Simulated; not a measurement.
# LuAlN2 (ordered alloy on rocksalt lattice): maximally localised Wannier functions, part 3 of 3

Aim: build maximally localised Wannier functions for LuAlN2 (ordered alloy on rocksalt lattice) from several sets of trial orbitals, and check spreads and centres, and how well the models interpolate the bands. Plan: PBE, anion s p, 6×6×4; PBE, anion s p, 4×4×4; PBE, anion s p, 8×8×6; PBE, anion p, 6×6×4; PBE, metal d and anion p, 6×6×4; PBE, metal d, 6×6×4; r2SCAN, anion s p, 6×6×4; r2SCAN, metal d and anion p, 6×6×4; HSE06, anion s p, 6×6×4; HSE06, anion p, 6×6×4 (level, trial orbitals, Wannier mesh).

Plane waves, PAW; no spin-orbit coupling unless a run is so named. Earlier steps stand in the parts before.

**9. r2SCAN, metal d and anion p, 6×6×4**

File input.yaml:

```yaml
crystal:
  lattice:
    - [3.1709141828, 0.0, 0.0]
    - [0.0, 3.1709141828, 0.0]
    - [0.0, 0.0, 4.4782944387]
  atoms:
    - { symbol: Al, position: [0.0, 0.0, 0.0] }
    - { symbol: "N", position: [0.0, 0.0, 0.5] }
    - { symbol: Lu, position: [0.5, 0.5, 0.5] }
    - { symbol: "N", position: [0.5, 0.5, 0.0] }
kpoints:
  mp_grid: { grid: [6, 6, 4] }
  band_path:
    path:
      - [[0.0, 0.0, 0.0], [3.446822304715e-52, 0.5, 0.0], [0.5, 0.5, 0.0], [0.0, 0.0, 0.0], [0.0, 0.0, 0.5], [3.446822304715e-52, 0.5, 0.5], [0.5, 0.5, 0.5], [0.0, 0.0, 0.5]]
      - [[3.446822304715e-52, 0.5, 0.0], [3.446822304715e-52, 0.5, 0.5]]
      - [[0.5, 0.5, 0.0], [0.5, 0.5, 0.5]]
    npoints: 10
hamiltonian:
  xc: r2scan
scf:
  occupations: { method: fixed }
  n_extra_bands: 6
output:
  forces: false
  stress: false
  eigenvalues: true
  wannier:
    kmesh: [6, 6, 4]
    projections: [{ species: Lu, l: d, shell: 5 }, { species: "N", l: p, shell: 2 }]
    minimise: true
    write_hr: true
    conv_tol: 1.0e-08
    max_iter: 3000
```

Run with:

```sh
dft run input.yaml --threads 4 --pin off --max-ram 3686MiB --backend cpu --events-out ev --progress --plain --runs-dir out
```

What it wrote (excerpt; [...] marks lines left out):

```text
Warning: RAYON_NUM_THREADS=4 ignored (pool sized by the plan → 4); use --threads N
Lu: projections on atomic orbitals take those of the free atom [Kr 4d10] 4f14 5s2 5p6 5d1 6s2, of charge +0.00 (hamiltonian.pseudopotentials.projection_atoms); the dataset's partial waves leave at most 5.1e-5 of an orbital's norm unspanned inside its sphere
scf.n_extra_bands = 6 over 19 filled bands (N_el = 38.0): the run solves 25 bands
[...]
Pseudopotentials: kind: paw
[...]
SCF converged after 9 iterations
Free energy (F): -16059.193663 eV
[...]
E sigma→0 (E₀):  -16059.193663 eV
Fermi energy:    14.440889 eV
[...]
--- Band table (eV; the first three rows and the last of 30) ---
[... band rows left out ...]
[...]
Wannier search: line search 1 of at most 3000: gauge-dependent spread (as the search counts it) 1.9110431 Å², largest recent change 1.0e0 Å² and fall left 4.1e-3 Å² against conv_tol 1.0e-8 Å², 0 stops escaped
```

It took 11 s on 4 threads of Arm Neoverse V1, shared host; peak memory 0.49 GiB.

wannier.win names the bands that the functions span: combinations of 7-31 (counted from 1; 19 are filled). Combinations are drawn from entangled bands, so such a model needn't follow any one band.

The head of wannier.spreads.toml:

```toml
omega_i_ang2 = 33.66271270707267
omega_d_ang2 = 0.0000000000000000000000000018709383527155992
omega_od_ang2 = 1.9015253708213709
omega_total_ang2 = 35.56423807789404
least_projectability = 0.22403686753940832
b_vectors_match_mmn = true
n_iter = 9
converged = true
rejected_fitted_steps = 0
```

The functions (centres in Å, on-site energies from the top of the filled bands):

| n | x | y | z | spread (Å²) | on-site (eV) | nearest atoms | distance (Å) |
| --- | --- | --- | --- | --- | --- | --- | --- |
| 1 | 1.585 | 1.585 | 2.239 | 4.581 | 8.668 | Lu3 | 0.00 |
| 2 | 1.585 | 1.585 | 2.239 | 3.985 | 4.816 | Lu3 | 0.00 |
| 3 | 1.585 | 1.585 | 2.239 | 3.985 | 4.816 | Lu3 | 0.00 |
| 4 | 1.585 | 1.585 | 2.239 | 3.177 | 5.432 | Lu3 | 0.00 |
| 5 | 1.585 | 1.585 | 2.239 | 4.474 | 8.580 | Lu3 | 0.00 |
| 6 | 0.000 | 0.000 | 2.239 | 2.061 | -3.296 | N2 | 0.00 |
| 7 | 0.000 | 0.000 | 2.239 | 2.809 | -1.211 | N2 | 0.00 |
| 8 | 0.000 | 0.000 | 2.239 | 2.809 | -1.211 | N2 | 0.00 |
| 9 | 1.585 | 1.585 | 0.000 | 2.547 | -1.461 | N4 | 0.00 |
| 10 | 1.585 | 1.585 | 0.000 | 2.568 | -3.617 | N4 | 0.00 |
| 11 | 1.585 | 1.585 | 0.000 | 2.568 | -3.617 | N4 | 0.00 |

Along the path each interpolated band stays within 0.13, 0.29, 0.28, 0.43, 0.29, 0.23, 0.87, 0.35, 1.49, 5.21, 5.53 eV of the nearest computed level, from the lowest band up.

Misses of an eV or more mean that the model does not follow those bands.

The least projectability is 0.22: some state is hardly reached by the trial orbitals.

**10. HSE06, anion s p, 6×6×4**

File input.yaml:

```yaml
crystal:
  lattice:
    - [3.1709141828, 0.0, 0.0]
    - [0.0, 3.1709141828, 0.0]
    - [0.0, 0.0, 4.4782944387]
  atoms:
    - { symbol: Al, position: [0.0, 0.0, 0.0] }
    - { symbol: "N", position: [0.0, 0.0, 0.5] }
    - { symbol: Lu, position: [0.5, 0.5, 0.5] }
    - { symbol: "N", position: [0.5, 0.5, 0.0] }
kpoints:
  mp_grid: { grid: [6, 6, 4] }
  band_path:
    path:
      - [0.0, 0.0, 0.0]
      - [0.0, 0.5, 0.0]
      - [0.5, 0.5, 0.0]
      - [0.0, 0.0, 0.5]
      - [0.0, 0.5, 0.5]
      - [0.5, 0.5, 0.5]
      - [0.0, 0.0, -0.005208]
    npoints: 1
hamiltonian:
  xc: hse06
scf:
  occupations: { method: fixed }
  n_extra_bands: 6
output:
  forces: false
  stress: false
  eigenvalues: true
  wannier:
    kmesh: [6, 6, 4]
    projections: [{ species: "N", l: s, shell: 2 }, { species: "N", l: p, shell: 2 }]
    minimise: true
    write_hr: true
    conv_tol: 1.0e-08
    max_iter: 3000
  write_density: true
  write_potential: true
  elf: true
  volumetric_format: npy
```

Run with:

```sh
dft run input.yaml --threads 4 --pin off --max-ram 3686MiB --backend cpu --events-out ev --progress --plain --runs-dir out
```

What it wrote (excerpt; [...] marks lines left out):

```text
Warning: RAYON_NUM_THREADS=4 ignored (pool sized by the plan → 4); use --threads N
Lu: projections on atomic orbitals take those of the free atom [Kr 4d10] 4f14 5s2 5p6 5d1 6s2, of charge +0.00 (hamiltonian.pseudopotentials.projection_atoms); the dataset's partial waves leave at most 5.1e-5 of an orbital's norm unspanned inside its sphere
scf.n_extra_bands = 6 over 19 filled bands (N_el = 38.0): the run solves 25 bands
[...]
[... 1 set-up line as earlier in the session ...]
[...]
Free energy (F): -16042.513414 eV
Frozen-core exchange: fock
[...]
E sigma→0 (E₀):  -16042.513414 eV
Fermi energy:    13.680878 eV
[...]
--- Band table (eV; the first three rows and the last of 30) ---
[... band rows left out ...]
[...]
Wannier search: line search 1 of at most 3000: gauge-dependent spread (as the search counts it) 2.8428784 Å², largest recent change 1.9e-1 Å² and fall left 2.8e-4 Å² against conv_tol 1.0e-8 Å², 0 stops escaped
```

Wall time 3.2 min (4 threads of Arm Neoverse V1, shared host); peak memory 1.7 GiB.

wannier.win names the bands that the functions span: 5-6, combinations of 7-19 (counted from 1; 19 are filled). Combinations are drawn from entangled bands, so such a model needn't follow any one band.

The head of wannier.spreads.toml:

```toml
omega_i_ang2 = 14.151508037379585
omega_d_ang2 = 0.0020586300419539504
omega_od_ang2 = 1.6662634705507344
omega_total_ang2 = 15.819830137972273
least_projectability = 0.7229072204821153
b_vectors_match_mmn = true
n_iter = 98
converged = true
rejected_fitted_steps = 3
```

The functions (centres in Å, on-site energies from the top of the filled bands):

| n | x | y | z | spread (Å²) | on-site (eV) | nearest atoms | distance (Å) |
| --- | --- | --- | --- | --- | --- | --- | --- |
| 1 | -0.403 | -0.100 | 2.352 | 1.886 | -5.952 | N2 | 0.43 |
| 2 | 1.746 | 1.425 | 0.382 | 1.894 | -6.533 | N4 | 0.44 |
| 3 | 0.014 | -0.014 | 1.857 | 2.005 | -6.333 | N2 | 0.38 |
| 4 | 0.101 | 0.403 | 2.352 | 1.886 | -5.953 | N2 | 0.43 |
| 5 | 0.287 | -0.288 | 2.383 | 1.878 | -6.074 | N2 | 0.43 |
| 6 | 1.755 | 1.416 | -0.374 | 1.899 | -6.578 | N4 | 0.44 |
| 7 | 1.187 | 1.531 | -0.004 | 2.186 | -6.570 | N4 | 0.40 |
| 8 | 1.640 | 1.983 | -0.004 | 2.186 | -6.570 | N4 | 0.40 |

**11. HSE06, anion p, 6×6×4**

input.yaml: that of step 10 with these lines changed.

```diff
@@ -33,3 +33,3 @@
     kmesh: [6, 6, 4]
-    projections: [{ species: "N", l: s, shell: 2 }, { species: "N", l: p, shell: 2 }]
+    projections: [{ species: "N", l: p, shell: 2 }]
     minimise: true
@@ -38,5 +38 @@
     max_iter: 3000
-  write_density: true
-  write_potential: true
-  elf: true
-  volumetric_format: npy
```

Run with:

```sh
dft run input.yaml --threads 4 --pin off --max-ram 3686MiB --backend cpu --events-out ev --progress --plain --runs-dir out
```

What it wrote (excerpt; [...] marks lines left out):

```text
Warning: RAYON_NUM_THREADS=4 ignored (pool sized by the plan → 4); use --threads N
Lu: projections on atomic orbitals take those of the free atom [Kr 4d10] 4f14 5s2 5p6 5d1 6s2, of charge +0.00 (hamiltonian.pseudopotentials.projection_atoms); the dataset's partial waves leave at most 5.1e-5 of an orbital's norm unspanned inside its sphere
scf.n_extra_bands = 6 over 19 filled bands (N_el = 38.0): the run solves 25 bands
[...]
[... 1 set-up line as earlier in the session ...]
[...]
Free energy (F): -16042.513414 eV
Frozen-core exchange: fock
[...]
E sigma→0 (E₀):  -16042.513414 eV
Fermi energy:    13.680878 eV
[...]
--- Band table (eV; the first three rows and the last of 30) ---
[... band rows left out ...]
[...]
Wannier search: line search 1 of at most 3000: gauge-dependent spread (as the search counts it) 0.2575278 Å², largest recent change 3.8e-2 Å² and fall left 2.6e-5 Å² against conv_tol 1.0e-8 Å², 0 stops escaped
```

It took 3.2 min on 4 threads of Arm Neoverse V1, shared host; peak memory 1.7 GiB.

wannier.win names the bands that the functions span: combinations of 7-19 (counted from 1; 19 are filled). Combinations are drawn from entangled bands, so such a model needn't follow any one band.

The head of wannier.spreads.toml:

```toml
omega_i_ang2 = 14.948278594372056
omega_d_ang2 = 0.000000000000000000000003918745278552201
omega_od_ang2 = 0.2574919742206767
omega_total_ang2 = 15.205770568592733
least_projectability = 0.6837703039443054
b_vectors_match_mmn = true
n_iter = 8
converged = true
rejected_fitted_steps = 0
```

The functions (centres in Å, on-site energies from the top of the filled bands):

| n | x | y | z | spread (Å²) | on-site (eV) | nearest atoms | distance (Å) |
| --- | --- | --- | --- | --- | --- | --- | --- |
| 1 | 0.000 | 0.000 | 2.239 | 2.418 | -4.185 | N2 | 0.00 |
| 2 | 0.000 | 0.000 | 2.239 | 2.419 | -2.757 | N2 | 0.00 |
| 3 | 0.000 | 0.000 | 2.239 | 2.419 | -2.757 | N2 | 0.00 |
| 4 | 1.585 | 1.585 | 0.000 | 2.469 | -2.757 | N4 | 0.00 |
| 5 | 1.585 | 1.585 | 0.000 | 2.740 | -4.204 | N4 | 0.00 |
| 6 | 1.585 | 1.585 | 0.000 | 2.740 | -4.204 | N4 | 0.00 |

**12. Comparison**

| run | functions | total spread (Å²) | invariant part (Å²) | mean spread (Å²) | largest miss of a band (eV) | time |
| --- | --- | --- | --- | --- | --- | --- |
| PBE, anion s p, 6×6×4 | 8 | 18.430 | 16.514 | 2.304 | 0.41 | 2.8 s |
| PBE, anion s p, 4×4×4 | 8 | 15.655 | 13.862 | 1.957 | 0.34 | 2.3 s |
| PBE, anion s p, 8×8×6 | 8 | 22.979 | 20.827 | 2.872 | 0.31 | 4.1 s |
| PBE, anion p, 6×6×4 | 6 | 17.924 | 17.544 | 2.987 | 0.45 | 2.6 s |
| PBE, metal d and anion p, 6×6×4 | 11 | 36.158 | 34.162 | 3.287 | 5.46 | 6.3 s |
| PBE, metal d, 6×6×4 | 5 | 25.900 | 25.076 | 5.180 | 5.51 | 7.1 s |
| r2SCAN, anion s p, 6×6×4 | 8 | 18.094 | 16.245 | 2.262 | 0.53 | 4.9 s |
| r2SCAN, metal d and anion p, 6×6×4 | 11 | 35.564 | 33.663 | 3.233 | 5.53 | 11 s |
| HSE06, anion s p, 6×6×4 | 8 | 15.820 | 14.152 | 1.977 | not checked | 3.2 min |
| HSE06, anion p, 6×6×4 | 6 | 15.206 | 14.948 | 2.534 | not checked | 3.2 min |

**13. Outcome**

What follows sums up all 3 parts.

| quantity | value |
| --- | --- |
| total spread, PBE, anion s p, 6×6×4 | 18.43 Å² over 8 functions |
| total spread, PBE, anion s p, 4×4×4 | 15.66 Å² over 8 functions |
| total spread, PBE, anion s p, 8×8×6 | 22.98 Å² over 8 functions |
| total spread, PBE, anion p, 6×6×4 | 17.92 Å² over 6 functions |
| total spread, PBE, metal d and anion p, 6×6×4 | 36.16 Å² over 11 functions |
| total spread, PBE, metal d, 6×6×4 | 25.90 Å² over 5 functions |
| total spread, r2SCAN, anion s p, 6×6×4 | 18.09 Å² over 8 functions |
| total spread, r2SCAN, metal d and anion p, 6×6×4 | 35.56 Å² over 11 functions |
| total spread, HSE06, anion s p, 6×6×4 | 15.82 Å² over 8 functions |
| total spread, HSE06, anion p, 6×6×4 | 15.21 Å² over 6 functions |
| centres of the first set | 0.38 to 0.46 Å from the nearest atom |

With PBE, anion s p, 6×6×4 the 8 functions move off the atoms, with a mean spread of 2.30 Å²; 90 % of the total is gauge invariant. The total spread goes from 15.66 Å² on 4×4×4 to 22.98 Å² on 8×8×6: finite differences in k understate it on coarse meshes, while the largest miss of a band goes from 0.34 to 0.31 eV. On one set and mesh the functional gives 18.43 (PBE), 18.09 (r2SCAN), 15.82 (HSE06) Å².
